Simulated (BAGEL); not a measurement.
# singlet C2H5AlF+: a chain of runs

Wanted: a single-point energy (singlet C2H5AlF+, HF/cc-pVDZ), then the energy (doublet C2H5AlF, NEVPT2(3,3)/cc-pVDZ), then the energy (doublet C2H5AlF, CASPT2(3,3)/cc-pVDZ) of C2H5AlF. 

The results are computed with BAGEL 1.2.2.

### 1 The system as given

C2H5AlF+: 9 atoms, total charge +1, spin state singlet. SMILES of the parent species: `[CH2][Al]([CH3])[F]`. The C3–H8 distance was set to 2.517 Å, away from the relaxed value. That shape belongs to the parent species and isn't relaxed for this state. At this shape a bond of the SMILES string is far longer than usual.

Bond lengths: C1–Al2 1.918 Å, Al2–C3 1.939 Å, Al2–F4 1.657 Å, C1–H5 1.088 Å, C1–H6 1.089 Å, C3–H7 1.094 Å, C3–H9 1.093 Å. Angles: C1–Al2–C3 125.9°, C1–Al2–F4 116.2°, C3–Al2–F4 117.9°, Al2–C1–H5 124.0°, Al2–C1–H6 123.9°, Al2–C3–H7 111.0°, Al2–C3–H9 112.4°, H5–C1–H6 112.2°, H7–C3–H9 107.9°.

### 2 A single-point energy at HF/cc-pVDZ (density fitting with svp-jkfit) (run 1)

hf.json reads:

```json
{ "bagel" : [

{
  "title" : "molecule",
  "basis" : "cc-pvdz.json",
  "df_basis" : "svp-jkfit",
  "geometry" : [
    { "atom" : "C", "xyz" : [ -3.76376185,  3.98527555, -1.13392260 ] },
    { "atom" : "Al", "xyz" : [ -2.67981495,  0.55315496, -0.71156881 ] },
    { "atom" : "C", "xyz" : [ -1.31940111, -0.90873717,  2.36074792 ] },
    { "atom" : "F", "xyz" : [ -2.94513250, -1.30009945, -3.22150305 ] },
    { "atom" : "H", "xyz" : [ -4.52040819,  4.74437853, -2.88910023 ] },
    { "atom" : "H", "xyz" : [ -3.69308610,  5.40124733,  0.35707131 ] },
    { "atom" : "H", "xyz" : [ -2.48422829, -2.49138280,  3.00571145 ] },
    { "atom" : "H", "xyz" : [  3.04472673, -2.65204164,  1.62535344 ] },
    { "atom" : "H", "xyz" : [ -1.20450576,  0.46320400,  3.89974088 ] }
  ]
},
{
  "title" : "hf",
  "charge" : 1
},
{
  "title" : "print",
  "file" : "orbitals.molden",
  "orbitals" : true
}

]}
```

The basis set cc-pVDZ is read from a file made from the Basis Set Exchange's data (not shown).

Launch:

```
$ BAGEL_NUM_THREADS=1 BAGEL hf.json > hf.out
```

Standard output:

```text
* using 1 threads per process

  ===============================================================
  ===============================================================

  *** Geometry ***

  { "atom" : "C", "xyz" : [     -3.763762,      3.985276,     -1.133923 ] },
  { "atom" : "Al", "xyz" : [     -2.679815,      0.553155,     -0.711569 ] },
  { "atom" : "C", "xyz" : [     -1.319401,     -0.908737,      2.360748 ] },
  { "atom" : "F", "xyz" : [     -2.945133,     -1.300099,     -3.221503 ] },
  { "atom" : "H", "xyz" : [     -4.520408,      4.744379,     -2.889100 ] },
  { "atom" : "H", "xyz" : [     -3.693086,      5.401247,      0.357071 ] },
  { "atom" : "H", "xyz" : [     -2.484228,     -2.491383,      3.005711 ] },
  { "atom" : "H", "xyz" : [      3.044727,     -2.652042,      1.625353 ] },
  { "atom" : "H", "xyz" : [     -1.204506,      0.463204,      3.899741 ] },

  Number of auxiliary basis functions:      445

  Since a DF basis is specified, we compute 2- and 3-index integrals:
    o Being stored without compression. Storage requirement is 0.026 GB

  Number of basis functions:       85
  Number of electrons      :       39

    * METHOD: MOLECULE                             0.21

  *** RHF ***

  === Nuclear Repulsion ===
   141.5210289235

      * DIIS with orbital gradients will be used.

  === RHF iteration (cc-pvdz.json) ===
      0       -419.20988325          0.01774037           0.05
      1       -419.37772167          0.01371072           0.05
      2       -419.50428595          0.00164309           0.05
      3       -419.50780494          0.00059345           0.05
      4       -419.50812026          0.00019723           0.05
      5       -419.50817435          0.00006476           0.05
      6       -419.50818177          0.00002909           0.05
      7       -419.50818340          0.00001523           0.05
      8       -419.50818395          0.00000747           0.05
      9       -419.50818408          0.00000363           0.05
     10       -419.50818411          0.00000165           0.05
     11       -419.50818411          0.00000068           0.05
     12       -419.50818411          0.00000030           0.05
     13       -419.50818411          0.00000015           0.05
     14       -419.50818411          0.00000007           0.05
     15       -419.50818411          0.00000004           0.05
     16       -419.50818411          0.00000002           0.05
     17       -419.50818411          0.00000001           0.05
    * SCF iteration converged.

    * Permanent dipole moment:
           (    0.801990,    -3.176546,    -0.717745) a.u.

    * METHOD: HF                                   1.08

    * METHOD: PRINT                                0.02

  ===============================================================
```

It took 1.4 s on 1 thread of Arm Neoverse V1, shared host; peak memory 0.15 GiB.

### 3 Doublet neutral C2H5AlF: a single-point energy at NEVPT2(3,3)/cc-pVDZ (density fitting with svp-jkfit) (run 2)

input.json reads:

```json
{ "bagel": [

{
  "title": "molecule",
  "basis": "cc-pvdz.json",
  "df_basis": "svp-jkfit",
  "angstrom": "false",
  "geometry": [
    { "atom": "C", "xyz": [    -3.76376185,     3.98527555,    -1.13392260 ] },
    { "atom": "Al", "xyz": [    -2.67981495,     0.55315496,    -0.71156881 ] },
    { "atom": "C", "xyz": [    -1.31940111,    -0.90873717,     2.36074792 ] },
    { "atom": "F", "xyz": [    -2.94513250,    -1.30009945,    -3.22150305 ] },
    { "atom": "H", "xyz": [    -4.52040819,     4.74437853,    -2.88910023 ] },
    { "atom": "H", "xyz": [    -3.69308610,     5.40124733,     0.35707131 ] },
    { "atom": "H", "xyz": [    -2.48422829,    -2.49138280,     3.00571145 ] },
    { "atom": "H", "xyz": [     3.04472673,    -2.65204164,     1.62535344 ] },
    { "atom": "H", "xyz": [    -1.20450576,     0.46320400,     3.89974088 ] }
  ]
},

{ "title": "hf", "charge": 1 },

{ "title": "casscf", "nstate": 1, "nact": 3, "nclosed": 18, "nspin": 1, "active": [19, 20, 21], "maxiter": 200, "natocc": "true" },

{
  "title": "nevpt2",
  "nstate": 1,
  "nact": 3,
  "nclosed": 18,
  "nspin": 1,
  "active": [19, 20, 21],
  "maxiter": 200,
  "natocc": "true",
  "ncore": 8
},

{ "title": "print", "file": "orbitals.molden", "orbitals": "true" }

]}
```

The basis set cc-pVDZ is read from a file made from the Basis Set Exchange's data (not shown).

Launch:

```
$ BAGEL_NUM_THREADS=1 BAGEL input.json > input.out
```

Standard output:

```text
* using 1 threads per process

  ===============================================================
  ===============================================================

  *** Geometry ***

  { "atom" : "C", "xyz" : [     -3.763762,      3.985276,     -1.133923 ] },
  { "atom" : "Al", "xyz" : [     -2.679815,      0.553155,     -0.711569 ] },
  { "atom" : "C", "xyz" : [     -1.319401,     -0.908737,      2.360748 ] },
  { "atom" : "F", "xyz" : [     -2.945133,     -1.300099,     -3.221503 ] },
  { "atom" : "H", "xyz" : [     -4.520408,      4.744379,     -2.889100 ] },
  { "atom" : "H", "xyz" : [     -3.693086,      5.401247,      0.357071 ] },
  { "atom" : "H", "xyz" : [     -2.484228,     -2.491383,      3.005711 ] },
  { "atom" : "H", "xyz" : [      3.044727,     -2.652042,      1.625353 ] },
  { "atom" : "H", "xyz" : [     -1.204506,      0.463204,      3.899741 ] },

  Number of auxiliary basis functions:      445

  Since a DF basis is specified, we compute 2- and 3-index integrals:
    o Being stored without compression. Storage requirement is 0.026 GB

  Number of basis functions:       85
  Number of electrons      :       39

    * METHOD: MOLECULE                             0.20

  *** RHF ***

  === Nuclear Repulsion ===
   141.5210289235

      * DIIS with orbital gradients will be used.

  === RHF iteration (cc-pvdz.json) ===
      0       -419.20988325          0.01774037           0.05
      1       -419.37772167          0.01371072           0.05
      2       -419.50428595          0.00164309           0.05
      3       -419.50780494          0.00059345           0.05
      4       -419.50812026          0.00019723           0.05
      5       -419.50817435          0.00006476           0.05
      6       -419.50818177          0.00002909           0.05
      7       -419.50818340          0.00001523           0.05
      8       -419.50818395          0.00000747           0.05
      9       -419.50818408          0.00000363           0.05
     10       -419.50818411          0.00000165           0.05
     11       -419.50818411          0.00000068           0.05
     12       -419.50818411          0.00000030           0.05
     13       -419.50818411          0.00000015           0.05
     14       -419.50818411          0.00000007           0.05
     15       -419.50818411          0.00000004           0.05
     16       -419.50818411          0.00000002           0.05
     17       -419.50818411          0.00000001           0.05
    * SCF iteration converged.

    * Permanent dipole moment:
           (    0.801990,    -3.176546,    -0.717745) a.u.

    * METHOD: HF                                   1.07

  ---------------------------
      CASSCF calculation
  ---------------------------

    ==== Active orbitals : =====
         Orbital 19
         Orbital 20
         Orbital 21
    ============================

    * nstate   :      1
    * nclosed  :     18
    * nact     :      3
    * nvirt    :     64
  === CASSCF iteration (cc-pvdz.json) ===

    * Using the second-order algorithm

      0  0      -419.84933369     1.70e-02      0.02

      1  0      -419.92513090     1.68e-03      0.31

      2  0      -419.92707760     1.87e-04      0.31

      3  0      -419.92709259     4.23e-05      0.32

      4  0      -419.92709326     1.01e-05      0.31

      5  0      -419.92709330     2.41e-06      0.31

      6  0      -419.92709330     5.76e-07      0.32

      7  0      -419.92709330     1.38e-07      0.30

      8  0      -419.92709330     3.30e-08      0.26

      9  0      -419.92709330     7.88e-09      0.25

    * Second-order optimization converged. *

     guess   0:   closed 1..                  open .1.

  === FCI iteration ===

      0  0      -419.82893046     5.93e-02      0.00
      1  0      -419.92430420     1.10e-02      0.00
      2  0      -419.92696807     2.64e-03      0.00
      3  0      -419.92708981     2.56e-04      0.00
      4  0      -419.92709209     8.16e-05      0.00
      5  0      -419.92709318     7.83e-05      0.00
      6  0      -419.92709330     5.17e-06      0.00
      7  0 *    -419.92709330     6.24e-16      0.00

     * ci vector, state   0, <S^2> = 0.7500
       2a.    -0.8750861924
       .a2    -0.4803711153

    * METHOD: CASSCF                               2.85

    * freezing 8 orbitals

  === DF-NEVPT2 calculation ===

    * 3-index integral transformation done
    * assembly done

      NEVPT2 correlation energy:   -0.4828584496      0.19

          (+0)     -0.3951112346
          (+0)'    -0.0154405154
          (+1)     -0.0122101406
          (+1)'    -0.0000283302
          (+2)     -0.0002188496
          (-1)     -0.0587171647
          (-1)'    -0.0000373424
          (-2)     -0.0010948722

      NEVPT2 total energy:       -420.4099517520

    * METHOD: NEVPT2                               0.30

    * METHOD: PRINT                                0.02

  ===============================================================
```

Run time: 4.8 s. Hardware: 1 thread of Arm Neoverse V1, shared host; peak memory 0.15 GiB.

### 4 Doublet neutral C2H5AlF: the energy at CASPT2(3,3)/cc-pVDZ (density fitting with svp-jkfit) (run 3)

input.json reads:

```json
{ "bagel": [

{
  "title": "molecule",
  "basis": "cc-pvdz.json",
  "df_basis": "svp-jkfit",
  "geometry": [
    { "atom": "C", "xyz": [ -3.76376185,  3.98527555, -1.13392260 ] },
    { "atom": "Al", "xyz": [ -2.67981495,  0.55315496, -0.71156881 ] },
    { "atom": "C", "xyz": [ -1.31940111, -0.90873717,  2.36074792 ] },
    { "atom": "F", "xyz": [ -2.94513250, -1.30009945, -3.22150305 ] },
    { "atom": "H", "xyz": [ -4.52040819,  4.74437853, -2.88910023 ] },
    { "atom": "H", "xyz": [ -3.69308610,  5.40124733,  0.35707131 ] },
    { "atom": "H", "xyz": [ -2.48422829, -2.49138280,  3.00571145 ] },
    { "atom": "H", "xyz": [  3.04472673, -2.65204164,  1.62535344 ] },
    { "atom": "H", "xyz": [ -1.20450576,  0.46320400,  3.89974088 ] }
  ]
},
{ "title": "hf", "charge": 1 },
{ "title": "casscf", "nstate": 1, "nact": 3, "nclosed": 18, "nspin": 1, "active": [19, 20, 21], "maxiter": 200, "natocc": "true" },
{ "title": "print", "file": "orbitals.molden", "orbitals": "true" },
{ "title": "smith", "method": "caspt2", "ms": "true", "xms": "true", "sssr": "true", "shift": 0.2, "shift_imag": "true", "ncore": 8 }

]}
```

The basis set cc-pVDZ is read from a file made from the Basis Set Exchange's data (not shown).

Launch:

```
$ BAGEL_NUM_THREADS=1 BAGEL input.json > input.out
```

Standard output:

```text
* using 1 threads per process

  ===============================================================
  ===============================================================

  *** Geometry ***

  { "atom" : "C", "xyz" : [     -3.763762,      3.985276,     -1.133923 ] },
  { "atom" : "Al", "xyz" : [     -2.679815,      0.553155,     -0.711569 ] },
  { "atom" : "C", "xyz" : [     -1.319401,     -0.908737,      2.360748 ] },
  { "atom" : "F", "xyz" : [     -2.945133,     -1.300099,     -3.221503 ] },
  { "atom" : "H", "xyz" : [     -4.520408,      4.744379,     -2.889100 ] },
  { "atom" : "H", "xyz" : [     -3.693086,      5.401247,      0.357071 ] },
  { "atom" : "H", "xyz" : [     -2.484228,     -2.491383,      3.005711 ] },
  { "atom" : "H", "xyz" : [      3.044727,     -2.652042,      1.625353 ] },
  { "atom" : "H", "xyz" : [     -1.204506,      0.463204,      3.899741 ] },

  Number of auxiliary basis functions:      445

  Since a DF basis is specified, we compute 2- and 3-index integrals:
    o Being stored without compression. Storage requirement is 0.026 GB

  Number of basis functions:       85
  Number of electrons      :       39

    * METHOD: MOLECULE                             0.20

  *** RHF ***

  === Nuclear Repulsion ===
   141.5210289235

      * DIIS with orbital gradients will be used.

  === RHF iteration (cc-pvdz.json) ===
      0       -419.20988325          0.01774037           0.05
      1       -419.37772167          0.01371072           0.05
      2       -419.50428595          0.00164309           0.05
      3       -419.50780494          0.00059345           0.05
      4       -419.50812026          0.00019723           0.05
      5       -419.50817435          0.00006476           0.05
      6       -419.50818177          0.00002909           0.05
      7       -419.50818340          0.00001523           0.05
      8       -419.50818395          0.00000747           0.05
      9       -419.50818408          0.00000363           0.05
     10       -419.50818411          0.00000165           0.05
     11       -419.50818411          0.00000068           0.05
     12       -419.50818411          0.00000030           0.05
     13       -419.50818411          0.00000015           0.05
     14       -419.50818411          0.00000007           0.05
     15       -419.50818411          0.00000004           0.05
     16       -419.50818411          0.00000002           0.05
     17       -419.50818411          0.00000001           0.05
    * SCF iteration converged.

    * Permanent dipole moment:
           (    0.801990,    -3.176546,    -0.717745) a.u.

    * METHOD: HF                                   1.06

  ---------------------------
      CASSCF calculation
  ---------------------------

    ==== Active orbitals : =====
         Orbital 19
         Orbital 20
         Orbital 21
    ============================

    * nstate   :      1
    * nclosed  :     18
    * nact     :      3
    * nvirt    :     64
  === CASSCF iteration (cc-pvdz.json) ===

    * Using the second-order algorithm

      0  0      -419.84933369     1.70e-02      0.02

      1  0      -419.92513090     1.68e-03      0.31

      2  0      -419.92707760     1.87e-04      0.31

      3  0      -419.92709259     4.23e-05      0.31

      4  0      -419.92709326     1.01e-05      0.31

      5  0      -419.92709330     2.41e-06      0.31

      6  0      -419.92709330     5.76e-07      0.31

      7  0      -419.92709330     1.38e-07      0.29

      8  0      -419.92709330     3.30e-08      0.26

      9  0      -419.92709330     7.88e-09      0.24

    * Second-order optimization converged. *

     guess   0:   closed 1..                  open .1.

  === FCI iteration ===

      0  0      -419.82893046     5.93e-02      0.00
      1  0      -419.92430420     1.10e-02      0.00
      2  0      -419.92696807     2.64e-03      0.00
      3  0      -419.92708981     2.56e-04      0.00
      4  0      -419.92709209     8.16e-05      0.00
      5  0      -419.92709318     7.83e-05      0.00
      6  0      -419.92709330     5.17e-06      0.00
      7  0 *    -419.92709330     6.24e-16      0.00

     * ci vector, state   0, <S^2> = 0.7500
       2a.    -0.8750861924
       .a2    -0.4803711153

    * METHOD: CASSCF                               2.81

    * METHOD: PRINT                                0.02

  === SMITH program ===

    * freezing 8 orbitals

    * Approximate memory requirement for SMITH calulation per MPI process:
      o Storage requirement for T-amplitude, lambda, and residual is 0.02 GB
      o Storage requirement for MO integrals is 0.01 GB
    * Calculating and saving rdm4f

    * Zeroth order energy : state  0       -0.5766023271

    * CASPT2 iteration is performed using orthogonal basis

      -------------------------------------------  CASPT2 iteration  ---------------------------------------------------
       #      aibj      arbs      arbi      airj      risj      airs      arst      rist         Etot      error   time
      ------------------------------------------------------------------------------------------------------------------

       0  -0.39367  -0.00145  -0.06395  -0.01341  -0.00034  -0.01567  -0.00006  -0.00004   -0.4885921  0.0005646   0.09
       1  -0.39368  -0.00145  -0.06402  -0.01343  -0.00035  -0.01575  -0.00006  -0.00004   -0.4887857  0.0000614   0.07
       2  -0.39368  -0.00145  -0.06402  -0.01343  -0.00035  -0.01576  -0.00006  -0.00004   -0.4887883  0.0000076   0.07
       3  -0.39368  -0.00145  -0.06402  -0.01343  -0.00035  -0.01576  -0.00006  -0.00004   -0.4887883  0.0000012   0.07
       4  -0.39368  -0.00145  -0.06402  -0.01343  -0.00035  -0.01576  -0.00006  -0.00004   -0.4887883  0.0000002   0.08

      ------------------------------------------------------------------------------------------------------------------

    * CASPT2 energy : state  0     -420.4185073350
        w/o shift correction       -420.4158816188
        reference weight              0.8642765258

    * METHOD: SMITH                                0.59

  ===============================================================
```

Run time: 5.1 s. Hardware: 1 thread of Arm Neoverse V1, shared host; peak memory 0.18 GiB.

### 5 Outcome

| quantity | value |
| --- | --- |
| run 1, HF/cc-pVDZ: total energy | -419.50818 Eh |
| run 1, HF/cc-pVDZ: HOMO energy | -13.01 eV |
| run 1, HF/cc-pVDZ: LUMO energy | -7.67 eV |
| run 1, HF/cc-pVDZ: HOMO–LUMO gap | 5.34 eV |
| doublet neutral C2H5AlF, run 2: total energy | -420.40995 Eh |
| doublet neutral C2H5AlF, run 3: total energy | -420.41851 Eh |
